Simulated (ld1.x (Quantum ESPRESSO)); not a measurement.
# A TM potential for Te, from input to tests, part 2 of 2

Task: generate the file, and judge it by its errors in other configurations, its logarithmic derivatives, its ghosts and its cutoff.

ld1.x (Quantum ESPRESSO) 7.5; PBE, scalar-relativistic. Step numbers count through all parts.

**3. Transferability test**

File Te.test.in:

```
 &input
   title='Te', zed=52., rel=1, dft='PBE', iswitch=2,
   config='[Kr] 4d10 5s2 5p4'
 /
 &test
   file_pseudo='Te.UPF', nconf=8,
   configts(1)='4d10 5s2 5p4',
   configts(2)='4d10 5s2 5p3',
   configts(3)='4d10 5s2 5p2',
   configts(4)='4d10 5s2 5p1',
   configts(5)='4d10 5s1 5p4',
   configts(6)='4d10 5s0 5p6',
   configts(7)='4d10 5s2 5p4.3',
   configts(8)='4d10 5s1 5p5'
 /
```

Started as:

```sh
ld1.x < Te.test.in > Te.test.out
```

Te.test.out, the pseudopotential blocks:

```text
     ---------------------- Testing the pseudopotential ----------------------

     Te
     scalar relativistic calculation

     atomic number is 52.00   valence charge is 16.00
     dft =PBE   lsd =0 sic =0 latt =0  beta=0.20 tr2=1.0E-14
     mesh =1245 r(mesh) =  99.36066 xmin = -7.00 dx = 0.01250

     n l     nl             e AE (Ry)        e PS (Ry)    De AE-PS (Ry)
     3 2     4D   1(10.00)       -3.06146       -3.06147        0.00002
     1 0     5S   1( 2.00)       -1.11044       -1.11043       -0.00001
     2 1     5P   1( 4.00)       -0.43754       -0.43755        0.00000

     eps = 8.3E-15  iter = 22

     Etot =  -13588.969734 Ry,   -6794.484867 Ha, -184887.352059 eV
     Etotps =  -235.972653 Ry,    -117.986327 Ha,   -3210.571508 eV

     Ekin =     127.695419 Ry,      63.847710 Ha,    1737.384689 eV
     Encl =    -456.050548 Ry,    -228.025274 Ha,   -6204.883807 eV
     Ehrt =     159.879679 Ry,      79.939840 Ha,    2175.273849 eV
     Ecxc =     -72.946694 Ry,     -36.473347 Ha,    -992.490326 eV
     (Ecc =     -45.070248 Ry,     -22.535124 Ha,    -613.211968 eV)
     Epseu=       5.449490 Ry,       2.724745 Ha,      74.144088 eV

     ---------------------- End of pseudopotential test ----------------------

     ---------------------- Testing the pseudopotential ----------------------

     Te
     scalar relativistic calculation

     atomic number is 52.00   valence charge is 16.00
     dft =PBE   lsd =0 sic =0 latt =0  beta=0.20 tr2=1.0E-14
     mesh =1245 r(mesh) =  99.36066 xmin = -7.00 dx = 0.01250

     n l     nl             e AE (Ry)        e PS (Ry)    De AE-PS (Ry)
     3 2     4D   1(10.00)       -3.72467       -3.72038       -0.00429
     1 0     5S   1( 2.00)       -1.72300       -1.72260       -0.00041
     2 1     5P   1( 3.00)       -1.00564       -1.00553       -0.00011

     eps = 3.4E-15  iter = 21

     Etot =  -13588.254684 Ry,   -6794.127342 Ha, -184877.623306 eV
     Etotps =  -235.257469 Ry,    -117.628735 Ha,   -3200.840932 eV
     dEtot_ae =       0.715050 Ry
     dEtot_ps =       0.715184 Ry,   Delta E=      -0.000134 Ry

     Ekin =     127.427487 Ry,      63.713744 Ha,    1733.739290 eV
     Encl =    -445.550262 Ry,    -222.775131 Ha,   -6062.020131 eV
     Ehrt =     149.921478 Ry,      74.960739 Ha,    2039.785627 eV
     Ecxc =     -72.436094 Ry,     -36.218047 Ha,    -985.543268 eV
     (Ecc =     -45.070248 Ry,     -22.535124 Ha,    -613.211968 eV)
     Epseu=       5.379921 Ry,       2.689960 Ha,      73.197550 eV

     ---------------------- End of pseudopotential test ----------------------

     ---------------------- Testing the pseudopotential ----------------------

     Te
     scalar relativistic calculation

     atomic number is 52.00   valence charge is 16.00
     dft =PBE   lsd =0 sic =0 latt =0  beta=0.20 tr2=1.0E-14
     mesh =1245 r(mesh) =  99.36066 xmin = -7.00 dx = 0.01250

     n l     nl             e AE (Ry)        e PS (Ry)    De AE-PS (Ry)
     3 2     4D   1(10.00)       -4.48250       -4.47102       -0.01148  !
     1 0     5S   1( 2.00)       -2.40445       -2.40345       -0.00100
     2 1     5P   1( 2.00)       -1.63930       -1.63901       -0.00029

     eps = 9.5E-15  iter = 18

     Etot =  -13586.937253 Ry,   -6793.468626 Ha, -184859.698745 eV
     Etotps =  -233.939890 Ry,    -116.969945 Ha,   -3182.914354 eV
     dEtot_ae =       2.032481 Ry
     dEtot_ps =       2.032763 Ry,   Delta E=      -0.000282 Ry

     Ekin =     127.046532 Ry,      63.523266 Ha,    1728.556123 eV
     Encl =    -433.599473 Ry,    -216.799736 Ha,   -5899.421364 eV
     Ehrt =     139.287970 Ry,      69.643985 Ha,    1895.109375 eV
     Ecxc =     -71.859318 Ry,     -35.929659 Ha,    -977.695825 eV
     (Ecc =     -45.070248 Ry,     -22.535124 Ha,    -613.211968 eV)
     Epseu=       5.184399 Ry,       2.592199 Ha,      70.537338 eV

     ---------------------- End of pseudopotential test ----------------------

     ---------------------- Testing the pseudopotential ----------------------

     Te
     scalar relativistic calculation

     atomic number is 52.00   valence charge is 16.00
     dft =PBE   lsd =0 sic =0 latt =0  beta=0.20 tr2=1.0E-14
     mesh =1245 r(mesh) =  99.36066 xmin = -7.00 dx = 0.01250

     n l     nl             e AE (Ry)        e PS (Ry)    De AE-PS (Ry)
     3 2     4D   1(10.00)       -5.31680       -5.29513       -0.02167  !
     1 0     5S   1( 2.00)       -3.13782       -3.13616       -0.00166
     2 1     5P   1( 1.00)       -2.32305       -2.32263       -0.00042

     eps = 8.6E-16  iter = 16

     Etot =  -13584.960316 Ry,   -6792.480158 Ha, -184832.801151 eV
     Etotps =  -231.962797 Ry,    -115.981399 Ha,   -3156.014635 eV
     dEtot_ae =       4.009418 Ry
     dEtot_ps =       4.009856 Ry,   Delta E=      -0.000438 Ry

     Ekin =     126.571956 Ry,      63.285978 Ha,    1722.099187 eV
     Encl =    -420.488466 Ry,    -210.244233 Ha,   -5721.037030 eV
     Ehrt =     128.360901 Ry,      64.180451 Ha,    1746.439034 eV
     Ecxc =     -71.246212 Ry,     -35.623106 Ha,    -969.354095 eV
     (Ecc =     -45.070248 Ry,     -22.535124 Ha,    -613.211968 eV)
     Epseu=       4.839023 Ry,       2.419512 Ha,      65.838269 eV

     ---------------------- End of pseudopotential test ----------------------

     ---------------------- Testing the pseudopotential ----------------------

     Te
     scalar relativistic calculation

     atomic number is 52.00   valence charge is 16.00
     dft =PBE   lsd =0 sic =0 latt =0  beta=0.20 tr2=1.0E-14
     mesh =1245 r(mesh) =  99.36066 xmin = -7.00 dx = 0.01250

     n l     nl             e AE (Ry)        e PS (Ry)    De AE-PS (Ry)
     3 2     4D   1(10.00)       -3.82493       -3.82874        0.00381
     1 0     5S   1( 1.00)       -1.78038       -1.78057        0.00019
     2 1     5P   1( 4.00)       -1.05093       -1.05054       -0.00039

     eps = 2.6E-15  iter = 23

     Etot =  -13587.531278 Ry,   -6793.765639 Ha, -184867.780870 eV
     Etotps =  -234.533886 Ry,    -117.266943 Ha,   -3190.996082 eV
     dEtot_ae =       1.438456 Ry
     dEtot_ps =       1.438767 Ry,   Delta E=      -0.000311 Ry

     Ekin =     128.222457 Ry,      64.111229 Ha,    1744.555402 eV
     Encl =    -443.557712 Ry,    -221.778856 Ha,   -6034.910113 eV
     Ehrt =     148.562083 Ry,      74.281042 Ha,    2021.290114 eV
     Ecxc =     -72.285772 Ry,     -36.142886 Ha,    -983.498025 eV
     (Ecc =     -45.070248 Ry,     -22.535124 Ha,    -613.211968 eV)
     Epseu=       4.525057 Ry,       2.262529 Ha,      61.566540 eV

     ---------------------- End of pseudopotential test ----------------------

     ---------------------- Testing the pseudopotential ----------------------

     Te
     scalar relativistic calculation

     atomic number is 52.00   valence charge is 16.00
     dft =PBE   lsd =0 sic =0 latt =0  beta=0.20 tr2=1.0E-14
     mesh =1245 r(mesh) =  99.36066 xmin = -7.00 dx = 0.01250

     n l     nl             e AE (Ry)        e PS (Ry)    De AE-PS (Ry)
     3 2     4D   1(10.00)       -3.25492       -3.27135        0.01643  !
     1 0     5S   1( 0.00)       -1.21726       -1.21870        0.00144
     2 1     5P   1( 6.00)       -0.51619       -0.51592       -0.00027

     eps = 5.6E-15  iter = 19

     Etot =  -13587.595200 Ry,   -6793.797600 Ha, -184868.650577 eV
     Etotps =  -234.596464 Ry,    -117.298232 Ha,   -3191.847499 eV
     dEtot_ae =       1.374534 Ry
     dEtot_ps =       1.376189 Ry,   Delta E=      -0.001656 Ry

     Ekin =     129.256808 Ry,      64.628404 Ha,    1758.628457 eV
     Encl =    -452.194268 Ry,    -226.097134 Ha,   -6152.416447 eV
     Ehrt =     157.224491 Ry,      78.612245 Ha,    2139.148172 eV
     Ecxc =     -72.673576 Ry,     -36.336788 Ha,    -988.774368 eV
     (Ecc =     -45.070248 Ry,     -22.535124 Ha,    -613.211968 eV)
     Epseu=       3.790082 Ry,       1.895041 Ha,      51.566687 eV

     ---------------------- End of pseudopotential test ----------------------

     ---------------------- Testing the pseudopotential ----------------------

     Te
     scalar relativistic calculation

     atomic number is 52.00   valence charge is 16.00
     dft =PBE   lsd =0 sic =0 latt =0  beta=0.20 tr2=1.0E-14
     mesh =1245 r(mesh) =  99.36066 xmin = -7.00 dx = 0.01250

     n l     nl             e AE (Ry)        e PS (Ry)    De AE-PS (Ry)
     3 2     4D   1(10.00)       -2.88558       -2.88636        0.00078
     1 0     5S   1( 2.00)       -0.94445       -0.94452        0.00007
     2 1     5P   1( 4.30)       -0.28375       -0.28377        0.00002

     eps = 7.6E-15  iter = 23

     Etot =  -13589.077671 Ry,   -6794.538835 Ha, -184888.820609 eV
     Etotps =  -236.080626 Ry,    -118.040313 Ha,   -3212.040546 eV
     dEtot_ae =      -0.107936 Ry
     dEtot_ps =      -0.107972 Ry,   Delta E=       0.000036 Ry

     Ekin =     127.749672 Ry,      63.874836 Ha,    1738.122831 eV
     Encl =    -458.843439 Ry,    -229.421720 Ha,   -6242.883026 eV
     Ehrt =     162.642981 Ry,      81.321490 Ha,    2212.870485 eV
     Ecxc =     -73.080550 Ry,     -36.540275 Ha,    -994.311536 eV
     (Ecc =     -45.070248 Ry,     -22.535124 Ha,    -613.211968 eV)
     Epseu=       5.450711 Ry,       2.725355 Ha,      74.160700 eV

     ---------------------- End of pseudopotential test ----------------------

     ---------------------- Testing the pseudopotential ----------------------

     Te
     scalar relativistic calculation

     atomic number is 52.00   valence charge is 16.00
     dft =PBE   lsd =0 sic =0 latt =0  beta=0.20 tr2=1.0E-14
     mesh =1245 r(mesh) =  99.36066 xmin = -7.00 dx = 0.01250

     n l     nl             e AE (Ry)        e PS (Ry)    De AE-PS (Ry)
     3 2     4D   1(10.00)       -3.16026       -3.16782        0.00756  !
     1 0     5S   1( 1.00)       -1.16552       -1.16609        0.00057
     2 1     5P   1( 5.00)       -0.47804       -0.47786       -0.00018

     eps = 5.6E-15  iter = 16

     Etot =  -13588.289507 Ry,   -6794.144754 Ha, -184878.097105 eV
     Etotps =  -235.292021 Ry,    -117.646011 Ha,   -3201.311032 eV
     dEtot_ae =       0.680227 Ry
     dEtot_ps =       0.680632 Ry,   Delta E=      -0.000406 Ry

     Ekin =     128.455030 Ry,      64.227515 Ha,    1747.719712 eV
     Encl =    -454.109442 Ry,    -227.054721 Ha,   -6178.473709 eV
     Ehrt =     158.521839 Ry,      79.260919 Ha,    2156.799495 eV
     Ecxc =     -72.807046 Ry,     -36.403523 Ha,    -990.590320 eV
     (Ecc =     -45.070248 Ry,     -22.535124 Ha,    -613.211968 eV)
     Epseu=       4.647598 Ry,       2.323799 Ha,      63.233790 eV

     ---------------------- End of pseudopotential test ----------------------
```

Energies count from the reference configuration 4d10 5s2 5p4; the error is all-electron less pseudo.

```csv
valence configuration,charge,ΔE all-electron (eV),error AE − PS (meV)
4d10 5s2 5p3,+1,9.729,-1.8
4d10 5s2 5p2,+2,27.653,-3.8
4d10 5s2 5p1,+3,54.551,-6.0
4d10 5s1 5p4,+1,19.571,-4.2
4d10 5s0 5p6,0,18.701,-23
4d10 5s2 5p4.3,-0.3,-1.469,+0.5
4d10 5s1 5p5,0,9.255,-5.5
```

**4. Does it scatter like the atom?**

Taken from the files of the generation run. The phase is arctan(r·u′/u) with u = r·R, unwrapped, with energies in Ry. A pole is an energy at which the radial function vanishes at the test radius. The pseudo phase is shifted by a multiple of π to meet the all-electron one at the reference energy. Levels narrower than the energy grid can be missing from the poles. The last column is the largest difference on the grid between −1 and +1 Ry.

```tsv
channel	radius (bohr)	reference (Ry)	poles AE	poles PS	window around the reference with phases within 0.05 rad (Ry)	largest difference near zero (rad)
s	2.50	-1.11	0.13	0.11	below 2.2	0.009
p	2.50	-0.44	1.52	1.48	below 3.8	0.002
d	2.50	-3.06	-3.02, 3.94	-3.02, 3.99	the whole range	0.025
```

Phases (rad) along the scan:

| E (Ry) | d AE | d PS | p AE | p PS |
| --- | --- | --- | --- | --- |
| -5.00 | 1.385 | 1.385 | 1.371 | 1.374 |
| -4.48 | 1.372 | 1.372 | 1.356 | 1.357 |
| -3.96 | 1.352 | 1.352 | 1.337 | 1.337 |
| -3.44 | 1.306 | 1.306 | 1.312 | 1.312 |
| -2.92 | -1.697 | -1.697 | 1.278 | 1.278 |
| -2.40 | -1.794 | -1.794 | 1.226 | 1.226 |
| -1.88 | -1.833 | -1.833 | 1.140 | 1.139 |
| -1.36 | -1.877 | -1.877 | 0.961 | 0.960 |
| -0.84 | -1.938 | -1.937 | 0.444 | 0.443 |
| -0.32 | -2.037 | -2.035 | -0.712 | -0.712 |
| 0.20 | -2.231 | -2.226 | -1.251 | -1.252 |
| 0.72 | -2.712 | -2.696 | -1.440 | -1.441 |
| 1.24 | -3.668 | -3.644 | -1.535 | -1.538 |
| 1.76 | -4.244 | -4.232 | -1.598 | -1.603 |
| 2.28 | -4.471 | -4.464 | -1.648 | -1.656 |
| 2.80 | -4.584 | -4.579 | -1.695 | -1.708 |
| 3.32 | -4.654 | -4.649 | -1.748 | -1.772 |
| 3.84 | -4.704 | -4.700 | -1.815 | -1.864 |
| 4.36 | -4.745 | -4.741 | -1.920 | -2.039 |
| 4.88 | -4.783 | -4.778 | -2.123 | -2.524 |

**5. Plane-wave convergence, by spherical Bessel functions**

A separate test, outside the generator: the pseudo-atom's Hamiltonian at the reference potential is diagonalised in spherical Bessel functions j_l(qr) that vanish at 20 bohr, with q² up to the cutoff.

All-electron valence levels (Ry): 5s -1.1104, 5p -0.4375, 4d -3.0615. The lowest levels of each channel (Ry) by cutoff; the last column sums, over occupied levels, occupation times the distance from the level at 400 Ry. A positive value at high cutoff is not a bound level.

| cutoff (Ry) | s #1 | s #2 | p #1 | p #2 | d #1 | f #1 | Σ f·Δε (mRy) |
| --- | --- | --- | --- | --- | --- | --- | --- |
| 8 | -1.1117 | -0.0340 | -0.4303 | 0.0250 | -0.1151 | 0.1128 | 29495.1 |
| 15 | -2.9168 | -0.7658 | -0.4365 | 0.0250 | -0.6115 | 0.1128 | 25193.1 |
| 30 | -10.0508 | -1.0902 | -2.6919 | -0.4373 | -1.8912 | 0.1128 | 11744.1 |
| 45 | -11.7396 | -1.1055 | -4.6949 | -0.4375 | -2.6752 | 0.1128 | 3872.7 |
| 70 | -11.9475 | -1.1090 | -5.3080 | -0.4375 | -3.0320 | 0.1128 | 297.4 |
| 100 | -11.9509 | -1.1096 | -5.3617 | -0.4375 | -3.0609 | 0.1128 | 7.2 |
| 160 | -11.9533 | -1.1102 | -5.3631 | -0.4375 | -3.0614 | 0.1128 | 1.1 |
| 180 | -11.9540 | -1.1103 | -5.3633 | -0.4375 | -3.0614 | 0.1128 | 0.4 |
| 230 | -11.9542 | -1.1104 | -5.3633 | -0.4375 | -3.0615 | 0.1128 | 0.1 |
| 400 | -11.9543 | -1.1104 | -5.3633 | -0.4375 | -3.0615 | 0.1128 | 0.0 |

The sum stays within 10 mRy from 100 Ry and within 1 mRy from 180 Ry. The sum leaves out empty levels, which can need more. Ghost test: ghost states, bound below the all-electron valence or empty levels of the same l: s at -162.6 eV, p at -73.0 eV.

**6. Results**

The summary covers parts 1 to 2.

| quantity | value |
| --- | --- |
| cutoffs for 10 and 1 mRy, occupied levels | 100 Ry and 180 Ry |
| bound ghosts | s at -162.65 eV, p at -72.97 eV |
| largest test error (AE − PS) | -23 meV, for 4d10 5s0 5p6 |
| largest phase difference near zero energy, channels read | 0.025 rad |

**Reading.** It has a bound ghost (s, p), a state that the atom doesn't have, and that rules the file out. Close by lies the frozen 4s level (-164.4 eV). By total energies transferability is good: the largest error is 23 meV on 18.7 eV, for 4d10 5s0 5p6. Atomic tests can pass in spite of a ghost, since they solve only for the levels asked. The potential is hard: the looser tolerance needs 100 Ry. Near zero energy the phases of the channels with partial waves agree within 0.025 rad.

Run time: the run behind this needed 1.6 s of wall time on one thread of Arm Neoverse V1. The machine was shared, so the time is rough.
